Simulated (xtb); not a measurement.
**[ZnCl4]2− ([ZnCl4]2-) at 3 levels**

Aim: a comparison of 3 runs (GFN-FF, GFN1-xTB, GFN2-xTB) of [ZnCl4]2− ([ZnCl4]2-). 

Program for the calculation: xtb 6.7.1 later snapshot.

3 further runs of the same task are left out: 2 that didn't finish, 1 set aside as unsound or not needed.

### Step 1. Starting point

[ZnCl4]2−: 5 atoms, total charge -2, spin state singlet. As SMILES, `[Cl][Zn-2]([Cl])([Cl])[Cl]`. 

Bond lengths: Zn1–Cl2 2.304 Å, Zn1–Cl3 2.305 Å, Zn1–Cl4 2.305 Å, Zn1–Cl5 2.305 Å. Angles: Cl2–Zn1–Cl3 109.4°, Cl2–Zn1–Cl4 109.3°, Cl2–Zn1–Cl5 109.4°, Cl3–Zn1–Cl4 109.6°, Cl3–Zn1–Cl5 109.6°, Cl4–Zn1–Cl5 109.6°.

### Step 2. Energy and gradient at GFN-FF (run 1)

mol.coord

```
$coord
     -0.000491328792     -0.001020452107     -0.004478650915  zn
      0.019615357174     -0.033504844190      4.348751141556  cl
      4.102085190509      0.021448391515     -1.469866774256  cl
     -2.068456421493      3.566158861565     -1.406693229910  cl
     -2.052733900136     -3.553081956783     -1.467712486474  cl
$end
```

On the command line:

```console
xtb mol.coord --json --wbo -c -2 --gfnff --grad | tee xtb.out
```

Log:

```text
* xtb version 6.7.1
[...]
         ::                     SUMMARY                     ::
         :::::::::::::::::::::::::::::::::::::::::::::::::::::
         :: total energy              -2.285066390573 Eh    ::
         :: gradient norm              0.008483233059 Eh/a0 ::
         ::.................................................::
         :: bond energy               -0.174329074191 Eh    ::
         :: angle energy               0.000000195880 Eh    ::
         :: torsion energy             0.000000000000 Eh    ::
         :: repulsion energy           0.003784609286 Eh    ::
         :: electrostat energy        -2.110074947570 Eh    ::
         :: dispersion energy         -0.004447173979 Eh    ::
         :: HB energy                  0.000000000000 Eh    ::
         :: XB energy                  0.000000000000 Eh    ::
         :: bonded atm energy          0.000000000000 Eh    ::
         :: external energy            0.000000000000 Eh    ::
         :: add. restraining           0.000000000000 Eh    ::
         :: total charge              -2.000000000000 e     ::
[...]
molecular dipole:
                 x           y           z       tot (Debye)
 q only:       -0.000      -0.000      -0.000       0.001
           -------------------------------------------------
          | TOTAL ENERGY               -2.285066390573 Eh   |
          | GRADIENT NORM               0.008483233059 Eh/α |
           -------------------------------------------------
########################################################################
[WARNING] Runtime exception occurred
-1- gfnff_setup: Could not read topology file.
########################################################################
[...]
```

Standard error:

```text
normal termination of xtb
```

It took 0.018 s on 1 thread of Arm Neoverse N1, shared host.

### Step 3. Energy and forces at GFN1-xTB (run 2)

mol.xyz

```xyz
5
[ZnCl4]2-
Zn    -0.000260    -0.000540    -0.002370
Cl     0.010380    -0.017730     2.301260
Cl     2.170730     0.011350    -0.777820
Cl    -1.094580     1.887130    -0.744390
Cl    -1.086260    -1.880210    -0.776680
```

On the command line:

```console
xtb mol.xyz --chrg -2 -u 0 --grad --json --gfn1 | tee out.txt
```

Log:

```text
* xtb version 6.7.1
[...]
[WARNING] Please study the warnings concerning your input carefully
-1- prog_main_parseArguments: The use of '--gfn1' is discouraged, please use '--gfn 1' next time
########################################################################
[...]
          :  # basis functions                  44          :
[...]
          :  # electrons                        32          :
[...]
          :  Hamiltonian                  GFN1-xTB          :
[...]
          :  net charge                         -2          :
          :  unpaired electrons                  0          :
[...]
   *** convergence criteria satisfied after 8 iterations ***
[...]
         ::                     SUMMARY                     ::
         :::::::::::::::::::::::::::::::::::::::::::::::::::::
         :: total energy             -18.418337640235 Eh    ::
         :: gradient norm              0.001187597274 Eh/a0 ::
         :: HOMO-LUMO gap              6.795640336515 eV    ::
         ::.................................................::
         :: SCC energy               -18.420022523984 Eh    ::
         :: -> electrostatic           0.298358725858 Eh    ::
         :: repulsion energy           0.004813355158 Eh    ::
         :: dispersion energy         -0.003128471409 Eh    ::
         :: halogen bond corr.         0.000000000000 Eh    ::
         :: add. restraining           0.000000000000 Eh    ::
         :: total charge              -2.000000000000 e     ::
         :::::::::::::::::::::::::::::::::::::::::::::::::::::
[...]
        16        2.0000           -0.1843131              -5.0154 (HOMO)
        17                          0.0654221               1.7802 (LUMO)
[...]
     #   Z sym  total        # sym  WBO       # sym  WBO       # sym  WBO
 ---------------------------------------------------------------------------
     1  30      2.144 --     2      0.536     4      0.536     5      0.536
                             3      0.535
     2  17      0.629 --     1      0.536
     3  17      0.628 --     1      0.535
     4  17      0.628 --     1      0.536
     5  17      0.628 --     1      0.536
 ---------------------------------------------------------------------------
[...]
          | TOTAL ENERGY              -18.418337640235 Eh   |
          | GRADIENT NORM               0.001187597274 Eh/α |
          | HOMO-LUMO GAP               6.795640336515 eV   |
           -------------------------------------------------
[...]
```

Standard error:

```text
normal termination of xtb
```

Run time: 0.035 s. Hardware: 1 thread of Arm Neoverse N1, shared host.

### Step 4. Energy and forces at GFN2-xTB (run 3)

.CHRG

```
-2
```

.UHF

```
0
```

coord

```
$coord
     -0.000491328792     -0.001020452107     -0.004478650915  zn
      0.019615357174     -0.033504844190      4.348751141556  cl
      4.102085190509      0.021448391515     -1.469866774256  cl
     -2.068456421493      3.566158861565     -1.406693229910  cl
     -2.052733900136     -3.553081956783     -1.467712486474  cl
$end
```

On the command line:

```console
xtb coord --grad --json > coord.out
```

Log:

```text
* xtb version 6.7.1
[...]
          :  # basis functions                  44          :
[...]
          :  # electrons                        32          :
[...]
          :  Hamiltonian                  GFN2-xTB          :
[...]
          :  net charge                         -2          :
          :  unpaired electrons                  0          :
[...]
   *** convergence criteria satisfied after 12 iterations ***
[...]
         ::                     SUMMARY                     ::
         :::::::::::::::::::::::::::::::::::::::::::::::::::::
         :: total energy             -19.328866072756 Eh    ::
         :: gradient norm              0.011308410787 Eh/a0 ::
         :: HOMO-LUMO gap              6.068647193461 eV    ::
         ::.................................................::
         :: SCC energy               -19.330478007605 Eh    ::
         :: -> isotropic ES            0.436906400114 Eh    ::
         :: -> anisotropic ES         -0.033016793516 Eh    ::
         :: -> anisotropic XC         -0.027408669644 Eh    ::
         :: -> dispersion             -0.006846525890 Eh    ::
         :: repulsion energy           0.001611934850 Eh    ::
         :: add. restraining           0.000000000000 Eh    ::
         :: total charge              -2.000000000000 e     ::
         :::::::::::::::::::::::::::::::::::::::::::::::::::::
[...]
        16        2.0000           -0.1322954              -3.5999 (HOMO)
        17                          0.0907233               2.4687 (LUMO)
[...]
     #   Z          covCN         q      C6AA      α(0)
     1  30          2.987     0.373   120.593    21.452
     2  17          0.747    -0.593   118.944    16.682
     3  17          0.747    -0.594   118.958    16.683
     4  17          0.747    -0.593   118.950    16.683
     5  17          0.747    -0.593   118.950    16.683
[...]
molecular dipole:
                 x           y           z       tot (Debye)
 q only:       -0.001      -0.001      -0.003
   full:       -0.001      -0.001      -0.005       0.013
molecular quadrupole (traceless):
[...]
          | TOTAL ENERGY              -19.328866072756 Eh   |
          | GRADIENT NORM               0.011308410787 Eh/α |
          | HOMO-LUMO GAP               6.068647193461 eV   |
           -------------------------------------------------
[...]
```

Standard error:

```text
normal termination of xtb
```

Run time: 0.039 s. Hardware: 1 thread of Arm Neoverse N1, shared host.

### Step 5. The series

```tsv
run	level	energy (Eh)	dispersion energy (kJ/mol)	largest force (eV/Å)	wall time
1	GFN-FF	-2.285066	-11.68	0.222	0.018 s
2	GFN1-xTB	-18.418338	-8.21	0.034	0.035 s
3	GFN2-xTB	-19.328866	-17.98	0.294	0.039 s
```

### Step 6. What came out

| quantity | value |
| --- | --- |
| run 3: total energy | -19.32887 Eh |
| run 3: HOMO energy | -3.60 eV |
| run 3: LUMO energy | 2.47 eV |
| run 3: HOMO–LUMO gap | 6.07 eV |
| run 3: dispersion energy | -17.98 kJ/mol |
| run 3: largest force on an atom | 0.294 eV/Å |
| run 3: mean polarisability (D4 model) | 88.2 bohr³ |

What this shows: Force-field and semi-empirical energies have zeros of their own, so their totals don't compare. All runs together took 0.092 s, the longest 0.039 s.
